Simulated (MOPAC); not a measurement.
# C2HBrFO+ (SMILES [O+]#CC(F)Br) at PM6, part 2 of 2

MOPAC 23.2.5.

## 3. The charge distribution at PM6 (COSMO chloroform)

Input file mol.sdf:

```

     RDKit          3D

  6  5  0  0  0  0  0  0  0  0999 V2000
   -1.1909   -1.6707   -0.2664 O   0  0  0  0  0  0  0  0  0  0  0  0
   -0.4849   -0.8393   -0.0358 C   0  0  0  0  0  0  0  0  0  0  0  0
    0.3862    0.2629    0.2342 C   0  0  1  0  0  0  0  0  0  0  0  0
    1.6404    0.1087   -0.1325 F   0  0  0  0  0  0  0  0  0  0  0  0
   -0.6666    1.4544   -1.0559 Br  0  0  0  0  0  0  0  0  0  0  0  0
    0.3158    0.6840    1.2565 H   0  0  0  0  0  0  0  0  0  0  0  0
  2  1  3  0
  3  2  1  0
  4  3  1  0
  5  3  1  0
  3  6  1  1
M  CHG  1   1   1
M  END
$$$$
```

Input file input.mop:

```
DISP ITRY=70 1SCF DENSITY PI LOCALIZE SHIFT=20 EPS=4.71 RELSCF=0.01 CHARGE=1 PM6 AUX(PRECISION=6) THREADS=1 CHARGE=1


O  -1.19090 1 -1.67070 1 -0.26640 1
C  -0.48490 1 -0.83930 1 -0.03580 1
C   0.38620 1  0.26290 1  0.23420 1
F   1.64040 1  0.10870 1 -0.13250 1
Br -0.66660 1  1.45440 1 -1.05590 1
H   0.31580 1  0.68400 1  1.25650 1
```

Launch:

```console
$ obabel mol.sdf -omop -xk "DISP ITRY=70 1SCF DENSITY PI LOCALIZE SHIFT=20 EPS=4.71 RELSCF=0.01 CHARGE=1 PM6 AUX(PRECISION=6) THREADS=1" -O input.mop
$ mopac input.mop
```

input.out:

```text
MOPAC v23.2.5
PM6 CALCULATION RESULTS

 *  PM6        - The PM6 Hamiltonian to be used
 *
 *
 *
 *                 CHARGE ON SYSTEM = +1
 *
 *
 *
 *  EPS=4.71   - USE COSMO IMPLICIT SOLVATION MODEL
 *  1SCF       - DO 1 SCF AND THEN STOP
 *  THREADS=1  - MULTI-THREADING NOT USED
 *  RELSCF     - DEFAULT SCF CRITERION MULTIPLIED BY 0.0100
 *              (DEFAULT SCF CRITERION = 0.00010)
 *  SHIFT      - A DAMPING FACTOR OF   20.00 DEFINED
 *  ITRY=      - DO A MAXIMUM OF    70 ITERATIONS FOR SCF
 *  AUX        - OUTPUT AUXILIARY INFORMATION
 *  DENSITY    - FINAL DENSITY MATRIX TO BE PRINTED
 *  DISP       - PRINT DISPERSION AND HYDROGEN BOND ENERGIES
 *  LOCALIZE   - LOCALIZED ORBITALS TO BE PRINTED
 *  PI         - BONDS MATRIX, SPLIT INTO SIGMA-PI-DELL COMPONENTS, TO BE PRINTED
DISP ITRY=70 1SCF DENSITY PI LOCALIZE SHIFT=20 EPS=4.71 RELSCF=0.01 CHARGE=1 PM6 AUX(PRECISION=6) THREADS=1 CHARGE=1

   ATOM   CHEMICAL          X               Y               Z
  NUMBER   SYMBOL      (ANGSTROMS)     (ANGSTROMS)     (ANGSTROMS)

     1       O         -1.19090000  *  -1.67070000  *  -0.26640000  *
     2       C         -0.48490000  *  -0.83930000  *  -0.03580000  *
     3       C          0.38620000  *   0.26290000  *   0.23420000  *
     4       F          1.64040000  *   0.10870000  *  -0.13250000  *
     5      Br         -0.66660000  *   1.45440000  *  -1.05590000  *
     6       H          0.31580000  *   0.68400000  *   1.25650000  *

          CARTESIAN COORDINATES

    NO.       ATOM           X           Y           Z

     1         O         -1.1909     -1.6707     -0.2664
     2         C         -0.4849     -0.8393     -0.0358
     3         C          0.3862      0.2629      0.2342
     4         F          1.6404      0.1087     -0.1325
     5        Br         -0.6666      1.4544     -1.0559
     6         H          0.3158      0.6840      1.2565

           Empirical Formula: C2 H O F Br  =     6 atoms

      MOLECULAR POINT GROUP   :   C1

      RHF CALCULATION, NO. OF DOUBLY OCCUPIED LEVELS = 14

  SCF CRITERION =    0.1000E-05

 -------------------------------------------------------------------------------
 DISP ITRY=70 1SCF DENSITY PI LOCALIZE SHIFT=20 EPS=4.71 RELSCF=0.01 CHARGE=1 PM6 AUX(PRECISION=6) THREADS=1 CHARGE=1

     1SCF WAS SPECIFIED, SO BFGS WAS NOT USED
     SCF FIELD WAS ACHIEVED

                              PM6 CALCULATION

          FINAL HEAT OF FORMATION =         96.12819 KCAL/MOL =     402.20036 KJ/MOL

          TOTAL ENERGY            =     -28626.65106 KCAL/MOL = ELECTRONIC ENERGY + CORE-CORE REPULSION + SOLVATION ENERGY
          ENERGY OF ATOMS         =      28722.77926 KCAL/MOL
                              SUM =         96.12819 KCAL/MOL
          DISPERSION ENERGY       =          0.00000 KCAL/MOL
                              SUM =         96.12819 KCAL/MOL = FINAL HEAT OF FORMATION

          VAN DER WAALS AREA      =        110.69 SQUARE ANGSTROMS

          TOTAL ENERGY            =      -1241.36908 EV
          ELECTRONIC ENERGY       =      -1606.38556 EV
          CORE-CORE REPULSION     =        365.01648 EV

          DIELECTRIC ENERGY       =         -2.16881 EV
          COSMO AREA              =        110.69 SQUARE ANGSTROMS
          COSMO VOLUME            =         96.81 CUBIC ANGSTROMS

          IONIZATION POTENTIAL    =         13.120476 EV
          HOMO LUMO ENERGIES (EV) =        -13.120 -3.959
          NO. OF FILLED LEVELS    =         14
          MOLECULAR WEIGHT        =        139.9317         POINT GROUP:  C1

          MOLECULAR DIMENSIONS (Angstroms)

            Atom       Atom       Distance
            F     4    O     1     3.34671
           Br     5    H     6     2.57713
            O     1   Br     5     1.70850

          SCF CALCULATIONS        =          2

          WALL-CLOCK TIME         =      0.020 SECONDS
          COMPUTATION TIME        =      0.016 SECONDS

   ATOM   CHEMICAL          X               Y               Z
  NUMBER   SYMBOL      (ANGSTROMS)     (ANGSTROMS)     (ANGSTROMS)

     1       O         -1.19090000  *  -1.67070000  *  -0.26640000  *
     2       C         -0.48490000  *  -0.83930000  *  -0.03580000  *
     3       C          0.38620000  *   0.26290000  *   0.23420000  *
     4       F          1.64040000  *   0.10870000  *  -0.13250000  *
     5      Br         -0.66660000  *   1.45440000  *  -1.05590000  *
     6       H          0.31580000  *   0.68400000  *   1.25650000  *

                             CARTESIAN COORDINATES

   1    O       -1.190900000    -1.670700000    -0.266400000
   2    C       -0.484900000    -0.839300000    -0.035800000
   3    C        0.386200000     0.262900000     0.234200000
   4    F        1.640400000     0.108700000    -0.132500000
   5   Br       -0.666600000     1.454400000    -1.055900000
   6    H        0.315800000     0.684000000     1.256500000

           Empirical Formula: C2 H O F Br  =     6 atoms

      MOLECULAR POINT GROUP   :   C1

                  EIGENVALUES
 -45.58556 -39.66488 -31.24190 -27.49819 -23.84675 -21.16732 -20.71498 -20.23592
 -19.49528 -18.76207 -17.26999 -15.15504 -13.25048 -13.12048  -3.95884  -3.30396
  -2.74149  -1.73170   0.25564   0.81630   2.21321 109.73221 109.83093 109.92121
 110.38906 110.40094

              NET ATOMIC CHARGES AND DIPOLE CONTRIBUTIONS

  ATOM NO.   TYPE          CHARGE      No. of ELECS.   s-Pop       p-Pop       d-Pop
    1          O           0.170384        5.8296     1.82955     4.00006
    2          C           0.526841        3.4732     1.18193     2.29123
    3          C          -0.012475        4.0125     1.14620     2.86627
    4          F          -0.002487        7.0025     1.97065     5.03183
    5         Br           0.037223        6.9628     1.99370     4.96066     0.00842
    6          H           0.280514        0.7195     0.71949
 DIPOLE           X         Y         Z       TOTAL
 POINT-CHG.    -0.496    -5.255     4.187     6.737
 HYBRID        -0.457    -0.195    -0.627     0.800
 SUM           -0.953    -5.450     3.560     6.579

                     DENSITY MATRIX IS

               S  O  1   PX  O  1   PY  O  1   PZ  O  1    S  C  2   PX  C  2
 ------------------------------------------------------------------------------
  S  O    1   1.829551
 PX  O    1  -0.206364   1.324503
 PY  O    1  -0.239118  -0.053499   1.303032
 PZ  O    1  -0.067599   0.006444  -0.036685   1.372529
  S  C    2   0.192503   0.394722   0.496899   0.124828   1.181931
 PX  C    2  -0.249214   0.292489  -0.710973  -0.219086   0.104255   0.794603
 PY  C    2  -0.300201  -0.723011   0.068492  -0.223785   0.095677   0.106416
 PZ  C    2  -0.080505  -0.216740  -0.217047   0.835449   0.038775   0.042655
  S  C    3   0.069927  -0.025309  -0.068390  -0.026837   0.303091   0.224504
 PX  C    3  -0.043141   0.030691   0.087577   0.005654  -0.314860  -0.080076
 PY  C    3  -0.067130   0.122626   0.062309   0.044634  -0.519539  -0.379712
[... 11 lines of this table left out ...]
 Z2 Br    5  -0.004276  -0.001289  -0.007538   0.006809  -0.011483  -0.001541
 YZ Br    5  -0.004642   0.002988  -0.009431  -0.003742  -0.031063  -0.002970
 XY Br    5   0.002327  -0.005540   0.009497   0.000312  -0.008975  -0.014512
  S  H    6   0.007714   0.057666   0.034846  -0.078213  -0.036240  -0.031355

              PY  C  2   PZ  C  2    S  C  3   PX  C  3   PY  C  3   PZ  C  3
 ------------------------------------------------------------------------------
 PY  C    2   0.795257
 PZ  C    2   0.034834   0.701368
  S  C    3   0.286602   0.076934   1.146204
 PX  C    3  -0.291443  -0.060508   0.014446   0.869717
 PY  C    3  -0.245347  -0.142405   0.098626  -0.038911   0.894657
 PZ  C    3  -0.123656   0.188022   0.115278  -0.019868   0.046810   1.101897
  S  F    4   0.011953   0.005193   0.052862   0.161732  -0.020767  -0.044175
 PX  F    4   0.060282   0.031198  -0.455484  -0.740719   0.130723   0.291157
 PY  F    4   0.046506   0.027340   0.033786   0.113576   0.170815  -0.062295
 PZ  F    4   0.015629  -0.026592   0.085624   0.271911  -0.063825   0.041536
  S Br    5   0.007737  -0.002319   0.017496  -0.033687   0.048639  -0.048089
[... 5 lines of this table left out ...]
 Z2 Br    5  -0.001561   0.010572   0.010575  -0.008395   0.015675   0.024388
 YZ Br    5  -0.021309  -0.003146  -0.044568   0.019477  -0.002003   0.005698
 XY Br    5  -0.007523   0.001466  -0.032891  -0.002014  -0.003149   0.018401
  S  H    6  -0.011683   0.084660   0.574597  -0.047152   0.280817   0.694269

               S  F  4   PX  F  4   PY  F  4   PZ  F  4    S Br  5   PX Br  5
 ------------------------------------------------------------------------------
  S  F    4   1.970652
 PX  F    4   0.151791   1.156708
 PY  F    4  -0.017800   0.090670   1.957051
 PZ  F    4  -0.044079   0.225117  -0.018281   1.918075
  S Br    5   0.002750  -0.006459  -0.008031   0.011749   1.993703
 PX Br    5  -0.006082   0.109260  -0.071901   0.038858  -0.041759   1.684505
 PY Br    5  -0.007882  -0.023020   0.053709  -0.056239   0.042259   0.289331
 PZ Br    5   0.015836  -0.009195  -0.067277   0.076635  -0.048771  -0.336670
 X2 Br    5   0.007564  -0.007977   0.010874  -0.003347  -0.000177   0.004625
 XZ Br    5   0.008386  -0.013304   0.009120   0.001659  -0.000369   0.019602
 Z2 Br    5  -0.007186   0.011621  -0.003558   0.004208  -0.000590  -0.000408
 YZ Br    5  -0.004232   0.004074  -0.002023   0.000768   0.000374  -0.008151
 XY Br    5  -0.012518   0.019612  -0.004293   0.007129   0.000532  -0.021772
  S  H    6   0.013922   0.008359  -0.027461  -0.064855   0.010856  -0.007543

              PY Br  5   PZ Br  5   X2 Br  5   XZ Br  5   Z2 Br  5   YZ Br  5
 ------------------------------------------------------------------------------
 PY Br    5   1.669831
 PZ Br    5   0.345211   1.606324
 X2 Br    5   0.012913   0.000857   0.001482
 XZ Br    5  -0.009127   0.013775   0.000180   0.001625
 Z2 Br    5   0.006288   0.011512   0.000437   0.000463   0.001127
 YZ Br    5   0.016925  -0.022586   0.001073  -0.001425  -0.000264   0.002583
 XY Br    5   0.009814  -0.008677   0.000101  -0.001307   0.000190   0.001335
  S  H    6  -0.012967  -0.031641   0.003720   0.019839   0.021627  -0.016688

              XY Br  5    S  H  6
 ------------------------------
 XY Br    5   0.001598
  S  H    6  -0.004689   0.719486

          ATOMIC ORBITAL ELECTRON POPULATIONS

     Atom    s        px        py        pz      x^2-y^2     xz        z^2       yz        xy
    1  O   1.82955   1.32450   1.30303   1.37253
    2  C   1.18193   0.79460   0.79526   0.70137
    3  C   1.14620   0.86972   0.89466   1.10190
    4  F   1.97065   1.15671   1.95705   1.91807
    5 Br   1.99370   1.68451   1.66983   1.60632   0.00148   0.00163   0.00113   0.00258   0.00160
    6  H   0.71949

          SIGMA-PI BOND-ORDER MATRIX

                 S-SIGMA    P-SIGMA      P-PI     S-SIGMA    P-SIGMA      P-PI
                  O  1       O  1       O  1       C  2       C  2       C  2
------------------------------------------------------------------------------
 S-SIGMA  O  1   0.207400
 P-SIGMA  O  1   0.000000   0.839162
   P-PI   O  1   0.000000   0.000000   1.711386
 S-SIGMA  C  2   0.037058   0.417783   0.000513   0.943096
 P-SIGMA  C  2   0.158687   0.373560   0.000317   0.000000   1.008342
   P-PI   C  2   0.000023   0.000018   1.634713   0.000000   0.000000   1.766977
 S-SIGMA  C  3   0.004890   0.005318   0.000720   0.091864   0.138412   0.000049
 P-SIGMA  C  3   0.006477   0.026398   0.000496   0.374843   0.288016   0.001378
   P-PI   C  3   0.000085   0.000386   0.014671   0.005714   0.002903   0.082308
 S-SIGMA  F  4   0.000005   0.000002   0.000025   0.000092   0.000019   0.000151
 P-SIGMA  F  4   0.000002   0.000560   0.010379   0.008810   0.000359   0.006770
[... 4 lines of this table left out ...]
 D-SIGMA Br  5   0.000000   0.000000   0.000000   0.000000   0.000000   0.000000
   D-PI  Br  5   0.000000   0.000000   0.000000   0.000000   0.000000   0.000000
  D-DELL Br  5   0.000000   0.000000   0.000000   0.000000   0.000000   0.000000
 S-SIGMA  H  6   0.000059   0.000245   0.010412   0.001313   0.000955   0.007332

                 S-SIGMA    P-SIGMA      P-PI     S-SIGMA    P-SIGMA      P-PI
                  C  3       C  3       C  3       F  4       F  4       F  4
------------------------------------------------------------------------------
 S-SIGMA  C  3   0.950714
 P-SIGMA  C  3   0.000000   2.738930
   P-PI   C  3   0.000000   0.000000   0.188483
 S-SIGMA  F  4   0.002794   0.028530   0.000010   0.032180
 P-SIGMA  F  4   0.213436   0.719836   0.002065   0.000000   0.990556
   P-PI   F  4   0.002503   0.000424   0.053893   0.000000   0.000000   0.081215
 S-SIGMA Br  5   0.000306   0.005765   0.000049   0.000008   0.000006   0.000239
 P-SIGMA Br  5   0.157485   0.718379   0.017242   0.000016   0.024716   0.002993
   P-PI  Br  5   0.002774   0.005321   0.009135   0.000334   0.000211   0.007758
 D-SIGMA Br  5   0.000000   0.000000   0.000000   0.000000   0.000000   0.000000
   D-PI  Br  5   0.000000   0.000000   0.000000   0.000000   0.000000   0.000000
  D-DELL Br  5   0.000000   0.000000   0.000000   0.000000   0.000000   0.000000
 S-SIGMA  H  6   0.330162   0.563067   0.000023   0.000194   0.003407   0.001623

                 S-SIGMA    P-SIGMA      P-PI     D-SIGMA      D-PI      D-DELL
                 Br  5      Br  5      Br  5      Br  5      Br  5      Br  5
------------------------------------------------------------------------------
 S-SIGMA Br  5   0.006646
 P-SIGMA Br  5   0.000000   1.034525
   P-PI  Br  5   0.000000   0.000000   0.039731
 D-SIGMA Br  5   0.000000   0.000000   0.000000   0.000000
   D-PI  Br  5   0.000000   0.000000   0.000000   0.000000   0.000000
  D-DELL Br  5   0.000000   0.000000   0.000000   0.000000   0.000000   0.000000
 S-SIGMA  H  6   0.000118   0.000722   0.000505   0.000000   0.000000   0.000000

                 S-SIGMA
                  H  6
------------------
 S-SIGMA  H  6   0.920136

          NUMBER OF ITERATIONS =  11
          LOCALIZATION VALUE =  10.510766535

 NUMBER OF CENTERS  LMO ENERGY     COMPOSITION OF ORBITALS
                                   (AS PERCENT OF THE LMO)

  1    1.0017        -43.33898   F  4 99.92
  2    1.9957        -33.50946   O  1 55.34   C  2 44.14
  3    1.0261        -27.95337   O  1 98.71
  4    1.0004        -27.16522   BR 5 100.0
  5    1.9348        -26.30840   C  2 59.72   C  3 40.03
  6    2.0260        -23.48701   F  4 52.49   C  3 46.69
  7    1.9069        -21.79791   C  3 63.02   H  6 35.66
  8    1.7984        -19.70448   O  1 66.93   C  2 32.88
  9    1.7480        -19.57949   O  1 69.18   C  2 30.58
 10    1.0261        -19.33039   F  4 98.72
 11    1.0286        -19.27453   F  4 98.60
 12    2.1306        -18.64730   BR 5 49.06   C  3 47.74   C  2  2.66
 13    1.0342        -13.57183   BR 5 98.33   C  2  1.17
 14    1.0091        -13.34047   BR 5 99.55

                     LOCALIZED ORBITALS

    ROOT NO.    1           2           3           4           5           6

           -43.33898   -33.50946   -27.95337   -27.16522   -26.30840   -23.48701

  S  O   1   0.00005     0.31137     0.90409     0.00046    -0.01471    -0.00588
 PX  O   1   0.00262     0.42921    -0.26805    -0.00004    -0.00893     0.01724
 PY  O   1  -0.00473     0.50282    -0.30035     0.00103    -0.01060    -0.02882
 PZ  O   1  -0.00313     0.13926    -0.08772    -0.00186    -0.00270    -0.02013

  S  C   2   0.00807     0.46667    -0.04380     0.00108     0.60612     0.02136
 PX  C   2  -0.00400    -0.30130    -0.03271     0.00250     0.32411    -0.05537
 PY  C   2   0.00995    -0.35103    -0.03609     0.00011     0.33592     0.03230
[... 19 lines of this table left out ...]
 YZ Br   5  -0.00175    -0.00476    -0.00108     0.00127    -0.02283     0.00359
 XY Br   5  -0.00464     0.00337     0.00026     0.00118    -0.01113     0.01463

  S  H   6   0.01005     0.01423    -0.00663     0.00655    -0.02101     0.01554

    ROOT NO.    7           8           9          10          11          12

           -21.79791   -19.70448   -19.57949   -19.33039   -19.27453   -18.64730

  S  O   1   0.00878     0.00555     0.00716    -0.00126    -0.00024     0.00518
 PX  O   1   0.02448     0.56991     0.27954    -0.00550     0.00105     0.03649
 PY  O   1   0.01340    -0.35601    -0.42167    -0.01550    -0.00160    -0.03152
 PZ  O   1  -0.03825    -0.46660     0.66013    -0.00457     0.00576     0.05204

  S  C   2  -0.01951    -0.00878    -0.01235     0.05039    -0.00730    -0.01135
 PX  C   2  -0.01406     0.39533     0.17910     0.01261    -0.00647    -0.06210
 PY  C   2   0.01176    -0.25229    -0.28533     0.02809     0.00252     0.09855
[... 19 lines of this table left out ...]
 YZ Br   5  -0.01521     0.00594     0.00302    -0.00015     0.00120    -0.02073
 XY Br   5  -0.00457    -0.00540    -0.00288     0.00172     0.00598    -0.01728

  S  H   6   0.59714     0.01796    -0.01518    -0.02615    -0.02315    -0.01024

    ROOT NO.   13          14

           -13.57183   -13.34047

  S  O   1   0.00305    -0.00027
 PX  O   1  -0.02803     0.00993
 PY  O   1   0.03857    -0.00744
 PZ  O   1  -0.02868    -0.01433

  S  C   2   0.00256     0.00507
 PX  C   2   0.06657    -0.01620
 PY  C   2  -0.05739     0.01089
[... 19 lines of this table left out ...]
 YZ Br   5   0.00294    -0.00368
 XY Br   5  -0.00358     0.00427

  S  H   6  -0.00836    -0.01233

          BONDING CONTRIBUTION OF EACH M.O.

  0.0051  1.9680  0.0770  0.0011  1.8606  1.9942  1.8736  1.7466  1.6335  0.0771
  0.0845  2.0367  0.1027  0.0274 -1.9700 -1.8361 -1.8874 -2.0862 -1.9447 -1.8937
 -1.8448 -0.0080 -0.0043 -0.0108 -0.0008 -0.0013

 *                    *
 * JOB ENDED NORMALLY *
 *                    *

 TOTAL JOB TIME:             0.03 SECONDS

 == MOPAC DONE ==
```

It took 0.04 s on 1 thread of Arm Neoverse N1, shared host.

Atomic charges (e):

| atom | program's own |
| --- | --- |
| O1 | +0.170 |
| C2 | +0.527 |
| C3 | -0.012 |
| F4 | -0.002 |
| Br5 | +0.037 |
| H6 | +0.281 |

## 4. What came out

The summary covers parts 1 to 2.

Level: PM6.

| quantity | value |
| --- | --- |
| gas phase: total energy | -45.54130 Eh |
| gas phase: HOMO energy | -16.47 eV |
| gas phase: LUMO energy | -7.64 eV |
| gas phase: HOMO–LUMO gap | 8.83 eV |
| gas phase: heat of formation at this unrelaxed shape | 145.2 kcal/mol |
| gas phase: largest force on an atom | 2.608 eV/Å |
| COSMO, chloroform: total energy | -45.61947 Eh |
| COSMO, chloroform: HOMO energy | -13.12 eV |
| COSMO, chloroform: LUMO energy | -3.96 eV |
| COSMO, chloroform: HOMO–LUMO gap | 9.16 eV |
| COSMO, chloroform: heat of formation | 96.1 kcal/mol |
| energy change from gas to solvent at fixed shape | -2.127 eV |

The solvent model (COSMO, chloroform) lowers the energy by 2.13 eV (−205 kJ/mol) at the same shape. It holds the electrostatic part alone, without cavity or dispersion terms. The largest force (gas phase) is 2.61 eV/Å: the shape isn't a stationary point for this species at this level.
